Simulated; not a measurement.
# Ni3AgC: magnetic states

Aim, for Ni3AgC: find which magnetic order is lowest.

Method: DFT PBE, scalar-relativistic, plane waves, PAW for the base; runs at other levels say so in their headings and inputs.

## 1. The system as given

Symmetry: Pm-3m, No. 221, cubic system. Conventional cell: a = 3.836 Å, b = 3.836 Å, c = 3.836 Å, α = 90.00°, β = 90.00°, γ = 90.00°. Ag (site symmetry m-3m) is surrounded by 12 Ni at 2.71 Å. C (site symmetry m-3m) has 6 Ni at 1.92 Å as nearest neighbours. Ni (site symmetry 4/mmm) is surrounded by 2 C at 1.92 Å.

Structure file:

```xyz
5
Lattice="3.8356 0.0000 0.0000 0.0000 3.8356 0.0000 0.0000 0.0000 3.8356" Properties=species:S:1:pos:R:3 pbc="T T T"
Ag    0.0000    0.0000    0.0000
C     1.9178    1.9178    1.9178
Ni    1.9178    1.9178    0.0000
Ni    1.9178    0.0000    1.9178
Ni    0.0000    1.9178    1.9178
```

It is the result of an earlier relaxation at this level (volume 11.29 Å³/atom; gap on the mesh: none (metal), site moments up to 0.2 μB).

The structure is invented: a known structure type filled with these elements, not a reported compound.

## 2. Magnetic start with r2SCAN: no spin polarisation

input.yaml reads:

```yaml
crystal:
  lattice:
    - [3.8356006073, 0.0, 0.0]
    - [0.0, 3.8356006073, 0.0]
    - [0.0, 0.0, 3.8356006073]
  atoms:
    - { symbol: Ag, position: [0.0, 0.0, 0.0] }
    - { symbol: C, position: [0.5, 0.5, 0.5] }
    - { symbol: Ni, position: [0.5, 0.5, 0.0] }
    - { symbol: Ni, position: [0.5, 0.0, 0.5] }
    - { symbol: Ni, position: [0.0, 0.5, 0.5] }
basis:
  ecutwfc: 500
kpoints:
  mp_grid: { grid: [10, 10, 10] }
hamiltonian:
  xc: r2scan
scf:
  occupations: { method: gaussian, width: 0.1 }
  lower_state_search: "off"
output:
  forces: true
  stress: true
  eigenvalues: true
```

On the command line:

```bash
$ dft run input.yaml --threads 1 --pin off --max-ram 2560MiB --backend cpu --events-out ev --progress --plain --runs-dir out
```

The program printed, shortened:

```text
Warning: RAYON_NUM_THREADS=1 ignored (pool sized by the plan → 1); use --threads N
[...]
Pseudopotentials: kind: paw
Pseudopotential: Ag, paw, valence charge 19, recommended cutoff 500 eV (meta_gga), Ag.paw
Pseudopotential: C, paw, valence charge 4, recommended cutoff 500 eV (meta_gga), C.paw
Pseudopotential: Ni, paw, valence charge 18, recommended cutoff 500 eV (meta_gga), Ni.paw
Functional definition: r2SCAN
[...]
Crystal: 5 atoms, lattice volume = 56.429 Å³
Basis set: ecut = 500 eV, 1365 PW (Γ), exchange–correlation on 120×120×120 points (64 copies of the dense FFT grid, shifted against one another)
Bands: 47, of which v1, the nominal top of the filled ones, is band 39 counted from 1 (38 counted from 0)
Symmetry: 48 space group operations
Space group: Pm-3m (ITA 221), of the structure as read, at distance tolerance 3.8e-5 Å
k-points: 56 of 1000
[...]
SCF iter   1: F=-25390.516431 eV  HF=-25390.565701 eV  |F-HF|=4.93e-2  |Δ(HF+E_count)|=         —  Δρ=2.96e-2  dr2=3.30e-1  dr2_τ=1.71e-1  ethr=1.77e-3  ⟨swp⟩=5.7  Hψ=8973  notcnv=0  defer=63
[...]
SCF iter  10: F=-25390.708286 eV  HF=-25390.708286 eV  |F-HF|=1.31e-8  |Δ(HF+E_count)|=   7.75e-8  Δρ=4.53e-6  dr2=8.59e-9  dr2_τ=2.44e-10  ethr=1.30e-10  ⟨swp⟩=4.7  Hψ=9813  notcnv=0
[...]
SCF converged after 10 iterations
Free energy (F): -25390.708286 eV
[...]
E sigma→0 (E₀):  -25390.690052 eV
Entropy (-TS):   -0.036469 eV (-7.294 meV/atom)
Fermi energy:    16.774368 eV
[...]
--- Forces (eV/Å), atoms counted from 1 ---
  atom   1  Ag    -0.00000000    -0.00000000    -0.00000000
  atom   2  C      0.00000000     0.00000000     0.00000000
  atom   3  Ni     0.00000000     0.00000000     0.00000000
  atom   4  Ni     0.00000000    -0.00000000     0.00000000
  atom   5  Ni     0.00000000     0.00000000     0.00000000
[...]
--- Stress (GPa, compression-positive) ---
       -5.659084      -0.000000       0.000000
        0.000000      -5.659084       0.000000
        0.000000      -0.000000      -5.659084
  P = ⅓ Tr σ = -5.6591 GPa (-56.591 kbar)
--- Band table (eV; the first three rows and the last of 56) ---
[...]
```

Run time: 27 s. Hardware: 1 thread of Arm Neoverse V1, shared host; peak memory 0.55 GiB.

Result: -5078.1380 eV/atom at zero smearing, pressure -5.66 GPa and no gap on the mesh.

## 3. Start: ferromagnetic, with r2SCAN

input.yaml, as its differences from that of step 2:

```diff
@@ -8,5 +8,5 @@
     - { symbol: C, position: [0.5, 0.5, 0.5] }
-    - { symbol: Ni, position: [0.5, 0.5, 0.0] }
-    - { symbol: Ni, position: [0.5, 0.0, 0.5] }
-    - { symbol: Ni, position: [0.0, 0.5, 0.5] }
+    - { symbol: Ni, position: [0.5, 0.5, 0.0], spin: 1.0 }
+    - { symbol: Ni, position: [0.5, 0.0, 0.5], spin: 1.0 }
+    - { symbol: Ni, position: [0.0, 0.5, 0.5], spin: 1.0 }
 basis:
@@ -24 +24,4 @@
   eigenvalues: true
+  populations: true
+magnetization:
+  spin_polarized: true
```

On the command line:

```bash
$ dft run input.yaml --threads 1 --pin off --max-ram 2560MiB --backend cpu --events-out ev --progress --plain --runs-dir out
```

The program printed, shortened:

```text
Warning: RAYON_NUM_THREADS=1 ignored (pool sized by the plan → 1); use --threads N
[...]
[... 5 set-up lines as earlier in the session ...]
[...]
Crystal: 5 atoms, lattice volume = 56.429 Å³
Basis set: ecut = 500 eV, 1365 PW (Γ), exchange–correlation on 120×120×120 points (64 copies of the dense FFT grid, shifted against one another)
Bands: 48, of which v1, the nominal top of the filled ones, is band 39 counted from 1 (38 counted from 0)
[... 2 set-up lines as earlier in the session ...]
[...]
Free energy (F): -25390.739797 eV
[...]
E sigma→0 (E₀):  -25390.733578 eV
Entropy (-TS):   -0.012437 eV (-2.487 meV/atom)
Fermi energy:    16.699998 eV
[...]
--- Forces (eV/Å), atoms counted from 1 ---
  atom   1  Ag    -0.00000000     0.00000000    -0.00000000
  atom   2  C     -0.00000000    -0.00000000    -0.00000000
  atom   3  Ni     0.00000000     0.00000000     0.00000000
  atom   4  Ni     0.00000000    -0.00000000     0.00000000
  atom   5  Ni     0.00000000     0.00000000    -0.00000000
[...]
--- Stress (GPa, compression-positive) ---
       -5.295546      -0.000000       0.000000
        0.000000      -5.295546       0.000000
        0.000000       0.000000      -5.295546
  P = ⅓ Tr σ = -5.2955 GPa (-52.955 kbar)
--- Band table (eV; the first three rows and the last of 112) ---
[...]
--- Löwdin populations: 5 sites ---
  site symbol       q [e]    m [muB]
     0     Ag     18.7577    -0.0230
     1      C      4.9910     0.1200
     2     Ni     17.5337     0.2914
     3     Ni     17.5337     0.2914
     4     Ni     17.5337     0.2914
  spilling = 0.008446 (of n_electrons = 77.000000)
```

Run time: 1.8 min. Hardware: 1 thread of Arm Neoverse V1, shared host; peak memory 0.65 GiB.

This run gives -5078.1467 eV/atom at zero smearing, pressure -5.30 GPa and no gap on the mesh. Site moments in spheres: C +0.06, Ni +0.29 (×3) μB; cell moment 0.96 μB. The log warns that the state wasn't tested for a lower one.

(Continued in part 2 of 2.)
